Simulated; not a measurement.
# Si6Te: what a guessed cell relaxes into, part 3 of 4

Where does this trial cell of Si6Te go when cell and atoms are let free?

DFT PBE, scalar-relativistic, plane waves, PAW. The steps go on from the part before.

## Step 5: Relaxing again on a mesh for the new cell

input.yaml

```yaml
crystal:
  lattice:
    - [5.8807092313, 0.0, 0.0]
    - [0.0, 5.8807092313, 0.0]
    - [0.0, 0.0, 5.8807092313]
  atoms:
    - { symbol: Si, position: [0.792055293, 0.5, 0.5] }
    - { symbol: Si, position: [0.207944707, 0.5, 0.5] }
    - { symbol: Si, position: [0.5, 0.5, 0.792055293] }
    - { symbol: Si, position: [0.5, 0.5, 0.207944707] }
    - { symbol: Si, position: [0.5, 0.207944707, 0.5] }
    - { symbol: Si, position: [0.5, 0.792055293, 0.5] }
    - { symbol: Te, position: [0.0, 0.0, 0.0] }
basis:
  ecutwfc: 420
kpoints:
  mp_grid: { grid: [6, 6, 6] }
hamiltonian:
  xc: pbe
scf:
  occupations: { method: gaussian, width: 0.1 }
output:
  forces: true
  stress: true
  eigenvalues: true
  write_density: true
  write_potential: true
  elf: true
  volumetric_format: npy
relax:
  adjacent_minimum: "off"
  f_tol: 0.01
  max_steps: 80
  cell: { stress_tol: 0.05 }
```

Command:

```console
$ dft run input.yaml --threads 1 --pin off --max-ram 2048MiB --backend cpu --events-out ev --progress --plain --runs-dir out
```

What it wrote:

```text
Warning: RAYON_NUM_THREADS=1 ignored (pool sized by the plan → 1); use --threads N
Engine: dft, aarch64-unknown-linux-gnu
Pseudopotentials: kind: paw
Pseudopotential: Si, paw, valence charge 4, recommended cutoff 420 eV (normal), Si.paw
Pseudopotential: Te, paw, valence charge 16, recommended cutoff 420 eV (normal), Te.paw
Functional definition: PBE
  parameter kappa = 0.804
  parameter beta = 0.06672455060314922
  exchange = pbe_x(kappa = kappa, mu = beta*pi^2/3)
  correlation = pbe_c(beta = beta)
Crystal: 7 atoms, lattice volume = 203.371 Å³
Basis set: ecut = 420 eV, 3911 PW (Γ), exchange–correlation on 80×80×80 points (8 copies of the dense FFT grid, shifted against one another)
Bands: 27, of which v1, the nominal top of the filled ones, is band 20 counted from 1 (19 counted from 0)
Symmetry: 48 space group operations
Space group: Pm-3m (ITA 221), of the structure as read, at distance tolerance 5.9e-5 Å
k-points: 20 of 216
Non-local potential: Si, projectors of the file, l = 0: 2, l = 1: 2, l = 2: 2
Non-local potential: Te, projectors of the file, l = 0: 2, l = 1: 2, l = 2: 2, l = 3: 2
PAW form: soft (Blöchl's): semilocal exchange-correlation on the pseudo side does not see the compensation charge
PAW one-centre angular grid: Si, 110 points (default); XC on 64 Gauss nodes
PAW one-centre angular grid: Te, 590 points (default); XC on 64 Gauss nodes
Initial density: superposition of atomic densities (neutral atoms: chi_scale 0, normalization atom), corrected by the library's trained network
Initial wavefunctions: pseudopotential atomic-orbital guess
Functional: x = pbe(κ = 0.804, μ = 0.2195149727645171), c = pbe(β = 0.06672455060314922)
SCF iter   1: F=—  HF=-10788.660132 eV  |F-HF|=—  |Δ(HF+E_count)|=         —  Δρ=5.36e-3  dr2=2.54e-1  ethr=1.77e-3  ⟨swp⟩=7.6  Hψ=2900  notcnv=0
preconditioner: auto → Kerker (q_TF=auto, 2.081 Å⁻¹)  [metal: Δε(μ)=0.032 eV  Ē_g=6.681 eV  σ=0.100 eV  W_gap=0.18  n_scr=26 (ndim 8)  ℏωp=14.3 eV  f_vac=0.006  D(μ)=10.15/eV (n_scr^D=80)]
SCF iter   2: F=—  HF=-10788.646030 eV  |F-HF|=—  |Δ(HF+E_count)|=   1.41e-2  Δρ=2.49e-3  dr2=4.49e-2  ethr=6.35e-4  ⟨swp⟩=1.0  Hψ=700  notcnv=0
SCF iter   3: F=—  HF=-10788.644863 eV  |F-HF|=—  |Δ(HF+E_count)|=   1.17e-3  Δρ=5.36e-4  dr2=6.38e-4  ethr=1.12e-4  ⟨swp⟩=1.0  Hψ=513  notcnv=0  defer=1
SCF iter   4: F=—  HF=-10788.645513 eV  |F-HF|=—  |Δ(HF+E_count)|=   6.51e-4  Δρ=1.83e-4  dr2=2.15e-4  ethr=1.60e-6  ⟨swp⟩=2.8  Hψ=1089  notcnv=0  defer=1
SCF iter   5: F=—  HF=-10788.645496 eV  |F-HF|=—  |Δ(HF+E_count)|=   1.68e-5  Δρ=8.83e-5  dr2=4.97e-5  ethr=5.37e-7  ⟨swp⟩=2.0  Hψ=914  notcnv=0  defer=1
SCF iter   6: F=—  HF=-10788.645581 eV  |F-HF|=—  |Δ(HF+E_count)|=   8.47e-5  Δρ=4.61e-5  dr2=1.07e-5  ethr=1.24e-7  ⟨swp⟩=2.0  Hψ=832  notcnv=0  defer=1
SCF iter   7: F=—  HF=-10788.645580 eV  |F-HF|=—  |Δ(HF+E_count)|=   1.41e-6  Δρ=2.31e-5  dr2=2.47e-6  ethr=2.68e-8  ⟨swp⟩=2.3  Hψ=688  notcnv=0  defer=1
SCF iter   8: F=-10788.645580 eV  HF=-10788.645580 eV  |F-HF|=4.33e-8  |Δ(HF+E_count)|=   1.12e-7  Δρ=3.42e-6  dr2=4.32e-8  ethr=2.50e-10  ⟨swp⟩=13.8  Hψ=4529  notcnv=0
SCF 1 converged in 8 iterations: F = -10788.645580 eV  dr2 = 4.32e-8
relax step   1: F+E_penalty+E_count = -10788.64557966 eV  Δ(F+E_penalty+E_count) = +0.000e0 eV  max|allowed force component| = 1.696e-1 eV/Å  Δτ_max = 0.0000 Å  P = +0.887 GPa  Ω = 203.371 Å³  (8 SCF iters, dr2 threshold 1.00e-7 eV, accepted)
Crystal: 7 atoms, lattice volume = 205.398 Å³
Basis set: ecut = 420 eV, 3959 PW (Γ), exchange–correlation on 80×80×80 points (8 copies of the dense FFT grid, shifted against one another)
Initial density: handed on by an earlier stage of this run
Initial wavefunctions: those handed on with the density
iter 1 solved again at ethr=2.58e-5 eV; its pass at ethr=3.10e-3 eV (dr2=1.03e-2 eV) is discarded
SCF iter   1: F=—  HF=-10788.655822 eV  |F-HF|=—  |Δ(HF+E_count)|=         —  Δρ=9.39e-4  dr2=1.10e-2  ethr=2.58e-5  ⟨swp⟩=1.6  Hψ=2436  notcnv=0
preconditioner: auto → Kerker (q_TF=auto, 2.077 Å⁻¹)  [metal: Δε(μ)=0.036 eV  Ē_g=6.664 eV  σ=0.100 eV  W_gap=0.20  n_scr=26 (ndim 8)  ℏωp=14.2 eV  f_vac=0.006  D(μ)=8.59/eV (n_scr^D=80)]
SCF iter   2: F=—  HF=-10788.654827 eV  |F-HF|=—  |Δ(HF+E_count)|=   9.95e-4  Δρ=4.04e-4  dr2=1.60e-3  ethr=2.58e-5  ⟨swp⟩=1.0  Hψ=540  notcnv=0
SCF iter   3: F=—  HF=-10788.654621 eV  |F-HF|=—  |Δ(HF+E_count)|=   2.07e-4  Δρ=1.06e-4  dr2=4.46e-5  ethr=4.01e-6  ⟨swp⟩=1.7  Hψ=673  notcnv=0
SCF iter   4: F=—  HF=-10788.654706 eV  |F-HF|=—  |Δ(HF+E_count)|=   8.51e-5  Δρ=2.79e-5  dr2=3.25e-6  ethr=1.11e-7  ⟨swp⟩=2.3  Hψ=782  notcnv=0
iter 5 did not close the SCF: its close was put off for the readings that it lacked (scf_convergence_deferred on its scf_iter line)
SCF iter   5: F=-10788.654708 eV  HF=-10788.654708 eV  |F-HF|=3.34e-8  |Δ(HF+E_count)|=   1.93e-6  Δρ=9.94e-6  dr2=5.83e-7  ethr=8.13e-9  ⟨swp⟩=2.3  Hψ=866  notcnv=0
SCF iter   6: F=-10788.654708 eV  HF=-10788.654708 eV  |F-HF|=7.97e-8  |Δ(HF+E_count)|=   2.25e-7  Δρ=4.29e-6  dr2=8.04e-8  ethr=1.46e-9  ⟨swp⟩=8.2  Hψ=3989  notcnv=0
SCF 2 converged in 6 iterations: F = -10788.654708 eV  dr2 = 8.04e-8
relax step   2: F+E_penalty+E_count = -10788.65470790 eV  Δ(F+E_penalty+E_count) = -9.128e-3 eV  max|allowed force component| = 5.490e-2 eV/Å  Δτ_max = 0.0011 Å  P = +0.471 GPa  Ω = 205.398 Å³  energy of the carried Pulay correction = -1.770e-4 eV  (6 SCF iters, dr2 threshold 7.00e-7 eV, accepted)
Crystal: 7 atoms, lattice volume = 208.486 Å³
Basis set: ecut = 420 eV, 4067 PW (Γ), exchange–correlation on 80×80×80 points (8 copies of the dense FFT grid, shifted against one another)
iter 1 solved again at ethr=3.08e-5 eV; its pass at ethr=3.10e-3 eV (dr2=1.23e-2 eV) is discarded
SCF iter   1: F=—  HF=-10788.660090 eV  |F-HF|=—  |Δ(HF+E_count)|=         —  Δρ=1.03e-3  dr2=1.26e-2  ethr=3.08e-5  ⟨swp⟩=1.2  Hψ=2863  notcnv=0
preconditioner: auto → Kerker (q_TF=auto, 2.072 Å⁻¹)  [metal: Δε(μ)=0.038 eV  Ē_g=6.624 eV  σ=0.100 eV  W_gap=0.21  n_scr=26 (ndim 8)  ℏωp=14.1 eV  f_vac=0.007  D(μ)=9.02/eV (n_scr^D=80)]
SCF iter   2: F=—  HF=-10788.659084 eV  |F-HF|=—  |Δ(HF+E_count)|=   1.01e-3  Δρ=4.66e-4  dr2=1.75e-3  ethr=3.08e-5  ⟨swp⟩=1.0  Hψ=540  notcnv=0
SCF iter   3: F=—  HF=-10788.658902 eV  |F-HF|=—  |Δ(HF+E_count)|=   1.82e-4  Δρ=1.36e-4  dr2=5.52e-5  ethr=4.37e-6  ⟨swp⟩=1.0  Hψ=540  notcnv=0
SCF iter   4: F=—  HF=-10788.658970 eV  |F-HF|=—  |Δ(HF+E_count)|=   6.79e-5  Δρ=2.96e-5  dr2=3.53e-6  ethr=1.38e-7  ⟨swp⟩=2.1  Hψ=777  notcnv=0
SCF iter   5: F=—  HF=-10788.658973 eV  |F-HF|=—  |Δ(HF+E_count)|=   2.11e-6  Δρ=1.07e-5  dr2=7.02e-7  ethr=8.83e-9  ⟨swp⟩=2.1  Hψ=911  notcnv=0
SCF iter   6: F=-10788.658973 eV  HF=-10788.658973 eV  |F-HF|=6.56e-8  |Δ(HF+E_count)|=   1.86e-7  Δρ=5.50e-6  dr2=1.68e-7  ethr=1.39e-9  ⟨swp⟩=10.9  Hψ=4049  notcnv=0
SCF 3 converged in 6 iterations: F = -10788.658973 eV  dr2 = 1.68e-7
relax step   3: F+E_penalty+E_count = -10788.65897277 eV  Δ(F+E_penalty+E_count) = -4.265e-3 eV  max|allowed force component| = 2.464e-2 eV/Å  Δτ_max = 0.0022 Å  P = +0.024 GPa  Ω = 208.486 Å³  energy of the carried Pulay correction = -4.431e-4 eV  (6 SCF iters, dr2 threshold 5.55e-7 eV, accepted)
Crystal: 7 atoms, lattice volume = 209.079 Å³
iter 1 solved again at ethr=1.76e-7 eV; its pass at ethr=3.10e-3 eV (dr2=7.04e-5 eV) is discarded
SCF iter   1: F=—  HF=-10788.659096 eV  |F-HF|=—  |Δ(HF+E_count)|=         —  Δρ=1.48e-4  dr2=7.85e-5  ethr=1.76e-7  ⟨swp⟩=2.5  Hψ=2883  notcnv=0
preconditioner: auto → Kerker (q_TF=auto, 2.071 Å⁻¹)  [metal: Δε(μ)=0.050 eV  Ē_g=6.620 eV  σ=0.100 eV  W_gap=0.26  n_scr=26 (ndim 8)  ℏωp=14.1 eV  f_vac=0.008  D(μ)=9.50/eV (n_scr^D=80)]
SCF iter   2: F=—  HF=-10788.659145 eV  |F-HF|=—  |Δ(HF+E_count)|=   4.83e-5  Δρ=8.70e-5  dr2=2.00e-5  ethr=1.76e-7  ⟨swp⟩=1.0  Hψ=540  notcnv=0
SCF iter   3: F=—  HF=-10788.659144 eV  |F-HF|=—  |Δ(HF+E_count)|=   9.62e-7  Δρ=1.22e-5  dr2=3.41e-7  ethr=5.01e-8  ⟨swp⟩=2.2  Hψ=730  notcnv=0
SCF iter   4: F=—  HF=-10788.659144 eV  |F-HF|=—  |Δ(HF+E_count)|=   8.48e-8  Δρ=2.97e-6  dr2=3.96e-8  ethr=8.52e-10  ⟨swp⟩=2.4  Hψ=860  notcnv=0
iter 5 did not close the SCF: its close was put off for the readings that it lacked (scf_convergence_deferred on its scf_iter line)
SCF iter   5: F=-10788.659144 eV  HF=-10788.659144 eV  |F-HF|=2.56e-9  |Δ(HF+E_count)|=   1.42e-8  Δρ=8.91e-7  dr2=2.44e-9  ethr=9.90e-11  ⟨swp⟩=2.3  Hψ=860  notcnv=0
SCF iter   6: F=-10788.659144 eV  HF=-10788.659144 eV  |F-HF|=3.09e-10  |Δ(HF+E_count)|=   2.60e-9  Δρ=3.72e-7  dr2=6.85e-10  ethr=6.10e-12  ⟨swp⟩=6.0  Hψ=3064  notcnv=0
SCF 4 converged in 6 iterations: F = -10788.659144 eV  dr2 = 6.85e-10
relax step   4: F+E_penalty+E_count = -10788.65914379 eV  Δ(F+E_penalty+E_count) = -1.710e-4 eV  max|allowed force component| = 1.108e-2 eV/Å  Δτ_max = 0.0017 Å  P = -0.006 GPa  Ω = 209.079 Å³  energy of the carried Pulay correction = -4.938e-4 eV  (6 SCF iters, dr2 threshold 3.79e-8 eV, accepted)
Crystal: 7 atoms, lattice volume = 209.221 Å³
iter 1 solved again at ethr=5.26e-8 eV; its pass at ethr=3.10e-3 eV (dr2=2.10e-5 eV) is discarded
SCF iter   1: F=—  HF=-10788.659110 eV  |F-HF|=—  |Δ(HF+E_count)|=         —  Δρ=6.59e-5  dr2=2.35e-5  ethr=5.26e-8  ⟨swp⟩=2.8  Hψ=2997  notcnv=0
preconditioner: auto → Kerker (q_TF=auto, 2.071 Å⁻¹)  [metal: Δε(μ)=0.052 eV  Ē_g=6.620 eV  σ=0.100 eV  W_gap=0.27  n_scr=26 (ndim 8)  ℏωp=14.1 eV  f_vac=0.009  D(μ)=9.57/eV (n_scr^D=80)]
SCF iter   2: F=—  HF=-10788.659160 eV  |F-HF|=—  |Δ(HF+E_count)|=   5.07e-5  Δρ=3.49e-5  dr2=5.21e-6  ethr=5.26e-8  ⟨swp⟩=1.1  Hψ=560  notcnv=0
SCF iter   3: F=—  HF=-10788.659156 eV  |F-HF|=—  |Δ(HF+E_count)|=   4.86e-6  Δρ=5.92e-6  dr2=6.97e-8  ethr=1.30e-8  ⟨swp⟩=2.0  Hψ=774  notcnv=0
SCF iter   4: F=—  HF=-10788.659156 eV  |F-HF|=—  |Δ(HF+E_count)|=   1.71e-8  Δρ=1.97e-6  dr2=1.43e-8  ethr=1.74e-10  ⟨swp⟩=2.4  Hψ=870  notcnv=0
iter 5 did not close the SCF: its close was put off for the readings that it lacked (scf_convergence_deferred on its scf_iter line)
SCF iter   5: F=-10788.659156 eV  HF=-10788.659156 eV  |F-HF|=1.03e-9  |Δ(HF+E_count)|=   4.09e-9  Δρ=6.06e-7  dr2=1.86e-9  ethr=3.58e-11  ⟨swp⟩=2.0  Hψ=844  notcnv=0
SCF iter   6: F=-10788.659156 eV  HF=-10788.659156 eV  |F-HF|=1.93e-10  |Δ(HF+E_count)|=   1.24e-9  Δρ=3.18e-7  dr2=5.48e-10  ethr=4.66e-12  ⟨swp⟩=5.6  Hψ=2988  notcnv=0
SCF 5 converged in 6 iterations: F = -10788.659156 eV  dr2 = 5.48e-10
relax step   5: F+E_penalty+E_count = -10788.65915560 eV  Δ(F+E_penalty+E_count) = -1.181e-5 eV  max|allowed force component| = 1.101e-4 eV/Å  Δτ_max = 0.0008 Å  P = +0.002 GPa  Ω = 209.221 Å³  energy of the carried Pulay correction = -5.059e-4 eV  (6 SCF iters, dr2 threshold 7.67e-9 eV, accepted)
Initial wavefunctions: pseudopotential atomic-orbital guess (no wavefunctions were taken with the density)
iter 1 solved again at ethr=1.81e-6 eV; its pass at ethr=3.10e-3 eV (dr2=7.23e-4 eV) is discarded
SCF iter   1: F=—  HF=-10788.658748 eV  |F-HF|=—  |Δ(HF+E_count)|=         —  Δρ=9.88e-5  dr2=5.37e-7  ethr=1.81e-6  ⟨swp⟩=2.9  Hψ=4066  notcnv=0
eigensolver tolerance schedule: the retry pair's looser diagonalisation over-reported the residual by 1345.06 of it (diagonalisation noise at 3.64 of the residual, at the tolerance the schedule requests for it); recorded, not acted on — ethr = c·dr2/N_el stays at c = 1.0e-1
preconditioner: auto → Kerker (q_TF=auto, 2.071 Å⁻¹)  [metal: Δε(μ)=0.052 eV  Ē_g=6.620 eV  σ=0.100 eV  W_gap=0.27  n_scr=26 (ndim 8)  ℏωp=14.1 eV  f_vac=0.009  D(μ)=9.56/eV (n_scr^D=80)]
SCF iter   2: F=—  HF=-10788.659485 eV  |F-HF|=—  |Δ(HF+E_count)|=   7.38e-4  Δρ=4.99e-5  dr2=1.23e-7  ethr=1.34e-9  ⟨swp⟩=3.1  Hψ=1158  notcnv=0
SCF iter   3: F=—  HF=-10788.659719 eV  |F-HF|=—  |Δ(HF+E_count)|=   2.34e-4  Δρ=5.21e-6  dr2=4.43e-9  ethr=3.09e-10  ⟨swp⟩=2.0  Hψ=833  notcnv=0
SCF iter   4: F=—  HF=-10788.659722 eV  |F-HF|=—  |Δ(HF+E_count)|=   2.48e-6  Δρ=5.31e-7  dr2=7.86e-10  ethr=1.11e-11  ⟨swp⟩=2.2  Hψ=864  notcnv=0
SCF iter   5: F=—  HF=-10788.659722 eV  |F-HF|=—  |Δ(HF+E_count)|=   1.01e-8  Δρ=1.68e-7  dr2=1.58e-10  ethr=1.97e-12  ⟨swp⟩=2.0  Hψ=746  notcnv=0
SCF iter   6: F=-10788.659722 eV  HF=-10788.659722 eV  |F-HF|=4.00e-11  |Δ(HF+E_count)|=  2.46e-10  Δρ=9.59e-8  dr2=3.79e-11  ethr=1.00e-12  ⟨swp⟩=8.9  Hψ=2934  notcnv=0
SCF 6 converged in 6 iterations: F = -10788.659722 eV  dr2 = 3.79e-11
relax step   6: F+E_penalty+E_count = -10788.65972170 eV  Δ(F+E_penalty+E_count) = -5.661e-4 eV  max|allowed force component| = 2.144e-6 eV/Å  Δτ_max = 0.0000 Å  P = +0.005 GPa  Ω = 209.221 Å³  stress off target by 5.03e-3 GPa  SCF on the basis re-selected at this cell (its energy is not comparable with the rows above)  (6 SCF iters)
basis re-selected at this cell: Δ(F+E_penalty+E_count) = -5.661e-4 eV, ΔP = +0.003 GPa vs the last step (what re-selecting the basis moved, of the pressure what is left beyond the Pulay correction that the steps carried, after the strain that the cell walked since its last selection, with what the two solves' SCF thresholds leave and, on support functions, any second-order correction that the steps lacked; it is no measure of the basis error at this ecutwfc). This SCF's stress stands 5.03e-3 GPa from its target on what of the cell is left free (relax.cell.stress_tol is 5.00e-2 GPa) and its largest allowed force component is 2.14e-6 eV/Å (relax.f_tol is 1.00e-2 eV/Å): within both
SCF converged after 6 iterations
Free energy (F): -10788.659722 eV
Harris-Foulkes:  -10788.659722 eV  (|F-HF|=4.00e-11)
Internal energy: -10788.611901 eV  (E = F + TS)
E sigma→0 (E₀):  -10788.635811 eV
Entropy (-TS):   -0.047821 eV (-6.832 meV/atom)
Fermi energy:    3.695281 eV
--- Per-component energies (eV) ---
  E_band       = -352.744051
  E_kinetic    = 411.757671
  E_local      = -2147.875456  (includes V_loc(G=0)·N_el)
  E_nonlocal   = -152.983468
  E_hartree    = 1152.622334
  E_xc         = -450.172107
  E_vxc        = -376.779916  (∫ρ·V_xc dr)
  E_paw        = -7735.950593  (= ΣΔE_a)
  E_vpaw       = -392.107555  (= ΣTr[D̂ρ^β])
  E_aug_tail   = -0.000139  (compensation charges beyond the density's cutoff)
  E_ewald      = -1866.010142
  E_smearing   = -0.047821  (= −TS)
  E_closure    = 0.000000  (closes the sum)
  Σ components = -10788.659722   (vs F -10788.659722, Δ=0.00e0)
--- Forces (eV/Å), atoms counted from 1 ---
  atom   1  Si    -0.00000214     0.00000000     0.00000000
  atom   2  Si     0.00000214    -0.00000000    -0.00000000
  atom   3  Si     0.00000000    -0.00000000    -0.00000214
  atom   4  Si    -0.00000000     0.00000000     0.00000214
  atom   5  Si     0.00000000     0.00000214     0.00000000
  atom   6  Si    -0.00000000    -0.00000214    -0.00000000
  atom   7  Te    -0.00000000     0.00000000    -0.00000000
  max |Σ_I F_I| component: 1.12e-16 eV/Å
--- Stress (GPa, compression-positive) ---
        0.005031       0.000000      -0.000000
        0.000000       0.005031       0.000000
       -0.000000       0.000000       0.005031
  P = ⅓ Tr σ = 0.0050 GPa (0.050 kbar)
--- Band table (eV; the first three rows and the last of 20) ---
  k-point 0: bands = ["-31.6475", "-31.6475", "-31.6475", "-31.6473", "-31.6473", "-9.2031", "-5.3760", "-4.0548", "-4.0548", "-4.0548", "-3.3827", "-3.3827", "-1.9062", "1.3765", "1.3765", "1.3765", "3.1734", "3.1734", "3.1734", "3.9282", "3.9282", "3.9282", "5.7527", "5.7527", "5.7527", "7.1500", "7.1500"]
  k-point 1: bands = ["-31.6475", "-31.6475", "-31.6475", "-31.6473", "-31.6473", "-9.1682", "-5.4104", "-4.6309", "-4.0393", "-4.0393", "-3.3782", "-2.8007", "-1.6470", "1.1275", "1.1275", "1.3838", "3.2374", "3.3365", "3.3365", "3.8237", "4.1643", "4.1643", "4.9117", "5.7909", "5.7909", "6.2184", "7.3033"]
  k-point 2: bands = ["-31.6475", "-31.6475", "-31.6475", "-31.6473", "-31.6473", "-9.0931", "-5.5991", "-5.0314", "-4.0072", "-4.0072", "-3.3692", "-2.5420", "-0.6253", "0.7577", "0.7577", "1.3984", "3.2516", "3.4281", "3.5867", "3.5867", "3.6393", "4.3803", "4.3803", "5.4107", "6.3232", "6.3232", "7.5602"]
  k-point 19: bands = ["-31.6475", "-31.6475", "-31.6475", "-31.6473", "-31.6473", "-8.7285", "-5.4409", "-5.4409", "-5.4409", "-5.3390", "-0.0485", "-0.0485", "-0.0485", "0.4467", "0.4467", "0.4467", "1.8418", "1.8418", "3.1234", "3.7973", "3.7973", "3.7973", "6.3430", "6.3430", "6.3430", "6.5014", "6.5014"]
--- Relaxed structure (5 steps of the walk, 5 accepted, 1 SCFs on fresh bases) ---
  F+E_penalty+E_count = -10788.65972170 eV   max|allowed force component| = 2.144e-6 eV/Å   (the final SCF, on the basis selected at the relaxed cell)
  cell:  # Å, volume = 209.2207 Å³
    - [5.936560623545381, 5.216060266048764e-34, 4.453712996395482e-34]
    - [2.648153673532449e-34, 5.936560623545381, -5.135813185032629e-34]
    - [1.8858064038791684e-34, -5.135813185032629e-34, 5.936560623545381]
  atoms:
    - { symbol: Si, position: [0.791433167259972, 0.5, 0.5] }
    - { symbol: Si, position: [0.20856683274002796, 0.5, 0.5] }
    - { symbol: Si, position: [0.5, 0.5, 0.791433167259972] }
    - { symbol: Si, position: [0.5, 0.5, 0.20856683274002796] }
    - { symbol: Si, position: [0.5, 0.20856683274002796, 0.5] }
    - { symbol: Si, position: [0.5, 0.791433167259972, 0.5] }
    - { symbol: Te, position: [2.107038706371103e-20, 3.160558059556634e-20, 1.0535193531855508e-20] }
```

It took 43 s on 1 thread of Arm Neoverse V2, shared host; peak memory 0.44 GiB.

The steps of the relaxation:

| step | energy from step 1 (eV/cell) | largest force component (eV/Å) | pressure (GPa) | volume (Å³) |
| --- | --- | --- | --- | --- |
| 1 | 0.0000 | 0.1696 | 0.89 | 203.37 |
| 2 | -0.0091 | 0.0549 | 0.47 | 205.40 |
| 3 | -0.0134 | 0.0246 | 0.02 | 208.49 |
| 4 | -0.0136 | 0.0111 | -0.01 | 209.08 |
| 5 | -0.0136 | 0.0001 | 0.00 | 209.22 |
| 6 | -0.0141 | 0.0000 | 0.01 | 209.22 |

Step 1 is the start. Step 6 repeats the geometry before it on a plane-wave basis chosen anew for that cell, so its energy need not be comparable with the rows above.

|  | before | after | change |
| --- | --- | --- | --- |
| a (Å) | 5.881 | 5.937 | +0.9 % |
| b (Å) | 5.881 | 5.937 | +0.9 % |
| c (Å) | 5.881 | 5.937 | +0.9 % |
| volume (Å³/atom) | 29.05 | 29.89 | +2.9 % |
| shortest distance (Å) | 2.429 | 2.447 | +0.7 % |
| space group (0.01 Å) | Pm-3m | Pm-3m | same |

The run keeps the 48 symmetry operations of the start, so it could not have lowered the symmetry.

Density in a lattice plane of the grid's cell (edges 5.94 and 5.94 Å, at 0.500 of the third edge), which holds Si.

Values in e/Å³, 12 rows by 12 columns:
```
0.01 0.01 0.02 0.05 0.16 0.38 0.48 0.38 0.16 0.05 0.02 0.01
0.01 0.02 0.03 0.09 0.25 0.29 0.12 0.29 0.25 0.09 0.03 0.02
0.04 0.05 0.09 0.18 0.35 0.34 0.11 0.34 0.35 0.18 0.09 0.05
0.12 0.16 0.25 0.35 0.42 0.45 0.39 0.45 0.42 0.35 0.25 0.16
0.32 0.38 0.29 0.34 0.45 0.34 0.29 0.34 0.45 0.34 0.29 0.38
0.46 0.48 0.12 0.11 0.39 0.29 0.22 0.29 0.39 0.11 0.12 0.48
0.32 0.38 0.29 0.34 0.45 0.34 0.29 0.34 0.45 0.34 0.29 0.38
0.12 0.16 0.25 0.35 0.42 0.45 0.39 0.45 0.42 0.35 0.25 0.16
0.04 0.05 0.09 0.18 0.35 0.34 0.11 0.34 0.35 0.18 0.09 0.05
0.01 0.02 0.03 0.09 0.25 0.29 0.12 0.29 0.25 0.09 0.03 0.02
0.01 0.01 0.02 0.05 0.16 0.38 0.48 0.38 0.16 0.05 0.02 0.01
0.01 0.01 0.01 0.04 0.12 0.32 0.46 0.32 0.12 0.04 0.01 0.01
```
Columns run along the first of these edges and rows up along the second, over one cell in 12 and 12 even steps from the bottom left corner. Atoms in the plane (fractional): Si at (0.79, 0.50), Si at (0.21, 0.50), Si at (0.50, 0.79), Si at (0.50, 0.21).

ELF in the same plane.

Values, 12 rows by 12 columns:
```
0.01 0.02 0.04 0.21 0.61 0.84 0.90 0.84 0.61 0.21 0.04 0.02
0.02 0.04 0.14 0.44 0.72 0.53 0.62 0.53 0.72 0.44 0.14 0.04
0.10 0.21 0.44 0.64 0.79 0.51 0.35 0.51 0.79 0.64 0.44 0.21
0.45 0.61 0.72 0.79 0.77 0.64 0.39 0.64 0.77 0.79 0.72 0.61
0.82 0.84 0.53 0.51 0.64 0.44 0.32 0.44 0.64 0.51 0.53 0.84
0.91 0.90 0.62 0.35 0.39 0.32 0.21 0.32 0.39 0.35 0.62 0.90
0.82 0.84 0.53 0.51 0.64 0.44 0.32 0.44 0.64 0.51 0.53 0.84
0.45 0.61 0.72 0.79 0.77 0.64 0.39 0.64 0.77 0.79 0.72 0.61
0.10 0.21 0.44 0.64 0.79 0.51 0.35 0.51 0.79 0.64 0.44 0.21
0.02 0.04 0.14 0.44 0.72 0.53 0.62 0.53 0.72 0.44 0.14 0.04
0.01 0.02 0.04 0.21 0.61 0.84 0.90 0.84 0.61 0.21 0.04 0.02
0.01 0.01 0.02 0.10 0.45 0.82 0.91 0.82 0.45 0.10 0.02 0.01
```
Columns run along the first of these edges and rows up along the second, over one cell in 12 and 12 even steps from the bottom left corner. Atoms in the plane (fractional): Si at (0.79, 0.50), Si at (0.21, 0.50), Si at (0.50, 0.79), Si at (0.50, 0.21).

Both are smooth fields of the valence electrons: close to the nuclei they are not physical.

Maxima of ELF outside the ion cores: 0.93 on the Si–Si line, 0.8 Å from Si; 0.80 beside Si, off the lines to its neighbours, 1.0 Å from Si; 0.73 beside Te, off the lines to its neighbours, 1.4 Å from Te.

(Part 3 of 4 ends here.)
